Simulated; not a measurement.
**C7H8O2S: energies up the ladder**

Aim: energies up the ladder, for C7H8O2S, with the cost of each level.

Computed with an electronic-structure code (the levels named in each step, unless a step's input says otherwise).

## Step 1: The starting structure

Bond lengths (14 of 18 bonds, heavy atoms first): C1–O2 1.422 Å, O2–C3 1.336 Å, C3–O4 1.200 Å, C3–C5 1.521 Å, C5–C6 1.493 Å, C6–C7 1.361 Å, C7–C8 1.413 Å, C8–C9 1.356 Å, C6–S10 1.733 Å, C9–S10 1.720 Å, C1–H11 1.092 Å, C1–H12 1.087 Å, C1–H13 1.092 Å, C5–H14 1.090 Å. Angles (14 of 29 angles, heavy atoms first): C1–O2–C3 116.3°, O2–C3–O4 124.1°, O2–C3–C5 110.6°, O4–C3–C5 125.3°, C3–C5–C6 107.6°, C5–C6–C7 128.0°, C5–C6–S10 120.6°, C7–C6–S10 111.3°, C6–C7–C8 112.9°, C7–C8–C9 112.6°, C8–C9–S10 112.1°, C6–S10–C9 91.1°, O2–C1–H11 110.2°, O2–C1–H12 106.3°.

As a file:

```xyz
18

C    -2.8951    1.7878    0.3277
O    -1.9211    1.1726   -0.5054
C    -1.7212   -0.1349   -0.3162
O    -2.3219   -0.7994    0.4820
C    -0.6003   -0.6389   -1.2124
C     0.6948   -0.2693   -0.5669
C     1.4404    0.8514   -0.7655
C     2.5853    0.9050    0.0612
C     2.6866   -0.1713    0.8800
S     1.3862   -1.2756    0.6627
H    -3.8934    1.4298    0.0679
H    -2.8161    2.8574    0.1507
H    -2.6980    1.5538    1.3756
H    -0.6777   -0.1572   -2.1872
H    -0.6927   -1.7207   -1.3083
H     1.1833    1.6113   -1.4817
H     3.2992    1.7088    0.0428
H     3.4472   -0.3918    1.6020
```

## Step 2: A rough first relaxation, PBE-D4/def2-SVP

input.yaml reads:

```yaml
crystal:
  periodic: [false, false, false]
  atoms:
    - { symbol: C, position_ang: [-2.89508, 1.78781, 0.32769] }
    - { symbol: O, position_ang: [-1.92113, 1.17263, -0.50541] }
    - { symbol: C, position_ang: [-1.72124, -0.13486, -0.31622] }
    - { symbol: O, position_ang: [-2.32189, -0.7994, 0.48205] }
    - { symbol: C, position_ang: [-0.60033, -0.63887, -1.21237] }
    - { symbol: C, position_ang: [0.69476, -0.26933, -0.56694] }
    - { symbol: C, position_ang: [1.44039, 0.85141, -0.76553] }
    - { symbol: C, position_ang: [2.58533, 0.90498, 0.06115] }
    - { symbol: C, position_ang: [2.6866, -0.17128, 0.87997] }
    - { symbol: S, position_ang: [1.38618, -1.27556, 0.6627] }
    - { symbol: H, position_ang: [-3.8934, 1.42981, 0.06794] }
    - { symbol: H, position_ang: [-2.81611, 2.85736, 0.15068] }
    - { symbol: H, position_ang: [-2.69795, 1.55378, 1.37564] }
    - { symbol: H, position_ang: [-0.67766, -0.15723, -2.18716] }
    - { symbol: H, position_ang: [-0.69268, -1.72068, -1.30832] }
    - { symbol: H, position_ang: [1.18333, 1.61129, -1.48169] }
    - { symbol: H, position_ang: [3.29922, 1.7088, 0.04281] }
    - { symbol: H, position_ang: [3.44718, -0.39177, 1.60204] }
basis:
  gaussian: { orbitals: def2-SVP }
hamiltonian:
  xc: pbe
  dispersion: d4
relax:
  f_tol: 0.03
  max_steps: 200
```

Run with:

```sh
> dft run input.yaml --threads 8 --pin off --max-ram 22528MiB --backend cpu --events-out ev --progress --plain --runs-dir out
```

Log:

```text
Warning: RAYON_NUM_THREADS=8 ignored (pool sized by the plan → 8); use --threads N
The last accepted step is kept in <dir> (removed where the run ends without a failure and the disk answers)
Engine: dft, x86_64-unknown-linux-gnu
Functional definition: PBE
  parameter kappa = 0.804
  parameter beta = 0.06672455060314922
  exchange = pbe_x(kappa = kappa, mu = beta*pi^2/3)
  correlation = pbe_c(beta = beta)
2061 factors; their error is unknown
mean field evaluation 1: about -22265.8483 eV, gradient 9.5e1 eV
mean field evaluation 2: about -22207.2595 eV, gradient 1.8e2 eV
mean field evaluation 4: about -22286.7176 eV, gradient 2.8e1 eV
mean field evaluation 8: about -22288.6093 eV, gradient 2.1e-1 eV
mean field evaluation 16: about -22288.4967 eV, gradient 1.1e-3 eV
mean field -22288.49667138 eV, -819.0871449876 hartree, gradient 2.0e-5 eV, S^2 0.000000; 0 other end points of the search recorded, 0 dependent functions left out
the calculation of the forces begins
reference -22288.49671211 eV, -819.0871464845 hartree; 41, 41 occupied and 143, 143 virtual orbitals, 2061 factors
relax step   1: F+E_penalty+E_count = -22289.03501852 eV  Δ(F+E_penalty+E_count) = +0.000e0 eV  max|allowed force component| = 9.534e-1 eV/Å  Δτ_max = 0.0000 Å  (34 SCF iters, accepted)
these checks for a lower state are left out or cut short: starts, cluster_reference, orbital_swaps, neighbouring_geometries, increment
2061 factors; their error is unknown
mean field -22288.62770378 eV, -819.0919603396 hartree, gradient 1.4e-5 eV, S^2 0.000000; 0 other end points of the search recorded, 0 dependent functions left out
the calculation of the forces begins
reference -22288.62774501 eV, -819.0919618547 hartree; 41, 41 occupied and 143, 143 virtual orbitals, 2061 factors
relax step   2: F+E_penalty+E_count = -22289.15973897 eV  Δ(F+E_penalty+E_count) = -1.247e-1 eV  max|allowed force component| = 2.956e-1 eV/Å  Δτ_max = 0.0527 Å  (33 SCF iters, accepted)
these checks for a lower state are left out or cut short: starts, cluster_reference, orbital_swaps, neighbouring_geometries, increment
2061 factors; their error is unknown
mean field evaluation 32: about -22288.6398 eV, gradient 3.5e-1 eV
mean field -22288.64011334 eV, -819.0924163825 hartree, gradient 1.4e-5 eV, S^2 0.000000; 0 other end points of the search recorded, 0 dependent functions left out
the calculation of the forces begins
reference -22288.64015479 eV, -819.0924179056 hartree; 41, 41 occupied and 143, 143 virtual orbitals, 2061 factors
relax step   3: F+E_penalty+E_count = -22289.16958474 eV  Δ(F+E_penalty+E_count) = -9.846e-3 eV  max|allowed force component| = 2.414e-1 eV/Å  Δτ_max = 0.0521 Å  (33 SCF iters, accepted)
these checks for a lower state are left out or cut short: starts, cluster_reference, orbital_swaps, neighbouring_geometries, increment
2061 factors; their error is unknown
mean field -22288.64187757 eV, -819.0924812166 hartree, gradient 1.5e-5 eV, S^2 0.000000; 0 other end points of the search recorded, 0 dependent functions left out
the calculation of the forces begins
reference -22288.64191904 eV, -819.0924827406 hartree; 41, 41 occupied and 143, 143 virtual orbitals, 2061 factors
relax step   4: F+E_penalty+E_count = -22289.17079452 eV  Δ(F+E_penalty+E_count) = -1.210e-3 eV  max|allowed force component| = 1.902e-1 eV/Å  Δτ_max = 0.0387 Å  (34 SCF iters, accepted)
these checks for a lower state are left out or cut short: starts, cluster_reference, orbital_swaps, neighbouring_geometries, increment
2061 factors; their error is unknown
mean field -22288.64395378 eV, -819.0925575159 hartree, gradient 1.4e-5 eV, S^2 0.000000; 0 other end points of the search recorded, 0 dependent functions left out
the calculation of the forces begins
reference -22288.64399518 eV, -819.0925590373 hartree; 41, 41 occupied and 143, 143 virtual orbitals, 2061 factors
relax step   5: F+E_penalty+E_count = -22289.17270922 eV  Δ(F+E_penalty+E_count) = -1.915e-3 eV  max|allowed force component| = 8.784e-2 eV/Å  Δτ_max = 0.0231 Å  (33 SCF iters, accepted)
these checks for a lower state are left out or cut short: starts, cluster_reference, orbital_swaps, neighbouring_geometries, increment
2061 factors; their error is unknown
mean field -22288.64456137 eV, -819.0925798446 hartree, gradient 1.5e-5 eV, S^2 0.000000; 0 other end points of the search recorded, 0 dependent functions left out
the calculation of the forces begins
reference -22288.64460279 eV, -819.0925813666 hartree; 41, 41 occupied and 143, 143 virtual orbitals, 2061 factors
relax step   6: F+E_penalty+E_count = -22289.17321933 eV  Δ(F+E_penalty+E_count) = -5.101e-4 eV  max|allowed force component| = 2.222e-2 eV/Å  Δτ_max = 0.0070 Å  (35 SCF iters, accepted)
2061 factors; their error is unknown
mean field evaluation 64: about -22288.5596 eV, gradient 9.2e0 eV
mean field -22288.64456137 eV, -819.0925798446 hartree, gradient 2.0e-5 eV, S^2 0.000000; 1 other end points of the search recorded, 0 dependent functions left out
the calculation of the forces begins
reference -22288.64460279 eV, -819.0925813666 hartree; 41, 41 occupied and 143, 143 virtual orbitals, 2061 factors
Total energy: -22289.17326075 eV, -819.1120091883 hartree
Atom 0 at    -2.956549     1.790755     0.329414 Å, force    -0.004266    -0.004423    -0.004406 eV/Å
Atom 1 at    -1.953125     1.198155    -0.504210 Å, force     0.004316    -0.002140     0.003750 eV/Å
Atom 2 at    -1.758733    -0.131253    -0.321413 Å, force    -0.000285     0.002985     0.022221 eV/Å
Atom 3 at    -2.395578    -0.809805     0.458678 Å, force    -0.006217     0.002527    -0.018103 eV/Å
Atom 4 at    -0.605016    -0.625605    -1.189701 Å, force    -0.003647    -0.001367    -0.010075 eV/Å
Atom 5 at     0.719407    -0.275835    -0.569899 Å, force    -0.005005     0.018444    -0.001815 eV/Å
Atom 6 at     1.495084     0.852281    -0.779933 Å, force     0.007408    -0.007896    -0.001274 eV/Å
Atom 7 at     2.654938     0.898438     0.051949 Å, force    -0.004177    -0.001122     0.002067 eV/Å
Atom 8 at     2.745976    -0.191131     0.896969 Å, force     0.003378    -0.000156    -0.008485 eV/Å
Atom 9 at     1.415034    -1.276098     0.677108 Å, force     0.003329     0.004741     0.007402 eV/Å
Atom 10 at    -3.962598     1.395923     0.078391 Å, force     0.008009    -0.002357     0.004243 eV/Å
Atom 11 at    -2.914423     2.877634     0.136049 Å, force    -0.002509    -0.004537     0.000423 eV/Å
Atom 12 at    -2.758134     1.576779     1.398864 Å, force     0.001833     0.006181    -0.001051 eV/Å
Atom 13 at    -0.671700    -0.147006    -2.186611 Å, force     0.001479    -0.005603     0.001634 eV/Å
Atom 14 at    -0.725471    -1.719202    -1.307351 Å, force     0.004902     0.003524     0.001097 eV/Å
Atom 15 at     1.226836     1.624914    -1.514194 Å, force    -0.001371    -0.004245     0.003849 eV/Å
Atom 16 at     3.401008     1.704884     0.025693 Å, force    -0.002487    -0.005359     0.002281 eV/Å
Atom 17 at     3.528565    -0.424940     1.629228 Å, force    -0.004689     0.000803    -0.003757 eV/Å
Dipole moment:     0.074614     0.382339    -0.160659 e Å
```

Run time: 6.7 s. Hardware: 8 threads of Intel Xeon 6975P-C (Granite Rapids), shared host; peak memory 0.31 GiB.

The steps of the relaxation:

| step | E - E(step 1) (eV) | largest force component (eV/Å) |
| --- | --- | --- |
| 1 | 0.0000 | 0.9534 |
| 2 | -0.1247 | 0.2956 |
| 3 | -0.1346 | 0.2414 |
| 4 | -0.1358 | 0.1902 |
| 5 | -0.1377 | 0.0878 |
| 6 | -0.1382 | 0.0222 |

Step 1 is the start.

Before: Bond lengths (14 of 18 bonds, heavy atoms first): C1–O2 1.422 Å, O2–C3 1.336 Å, C3–O4 1.200 Å, C3–C5 1.521 Å, C5–C6 1.493 Å, C6–C7 1.361 Å, C7–C8 1.413 Å, C8–C9 1.356 Å, C6–S10 1.733 Å, C9–S10 1.720 Å, C1–H11 1.092 Å, C1–H12 1.087 Å, C1–H13 1.092 Å, C5–H14 1.090 Å. Angles (14 of 29 angles, heavy atoms first): C1–O2–C3 116.3°, O2–C3–O4 124.1°, O2–C3–C5 110.6°, O4–C3–C5 125.3°, C3–C5–C6 107.6°, C5–C6–C7 128.0°, C5–C6–S10 120.6°, C7–C6–S10 111.3°, C6–C7–C8 112.9°, C7–C8–C9 112.6°, C8–C9–S10 112.1°, C6–S10–C9 91.1°, O2–C1–H11 110.2°, O2–C1–H12 106.3°.

After: Bond lengths (14 of 18 bonds, heavy atoms first): C1–O2 1.433 Å, O2–C3 1.356 Å, C3–O4 1.214 Å, C3–C5 1.526 Å, C5–C6 1.504 Å, C6–C7 1.385 Å, C7–C8 1.428 Å, C8–C9 1.382 Å, C6–S10 1.743 Å, C9–S10 1.731 Å, C1–H11 1.110 Å, C1–H12 1.105 Å, C1–H13 1.109 Å, C5–H14 1.108 Å. Angles (14 of 29 angles, heavy atoms first): C1–O2–C3 115.3°, O2–C3–O4 124.0°, O2–C3–C5 110.4°, O4–C3–C5 125.5°, C3–C5–C6 110.9°, C5–C6–C7 128.3°, C5–C6–S10 120.9°, C7–C6–S10 110.6°, C6–C7–C8 113.1°, C7–C8–C9 112.6°, C8–C9–S10 111.5°, C6–S10–C9 92.2°, O2–C1–H11 110.9°, O2–C1–H12 106.2°.

(Continued in part 2 of 4.)
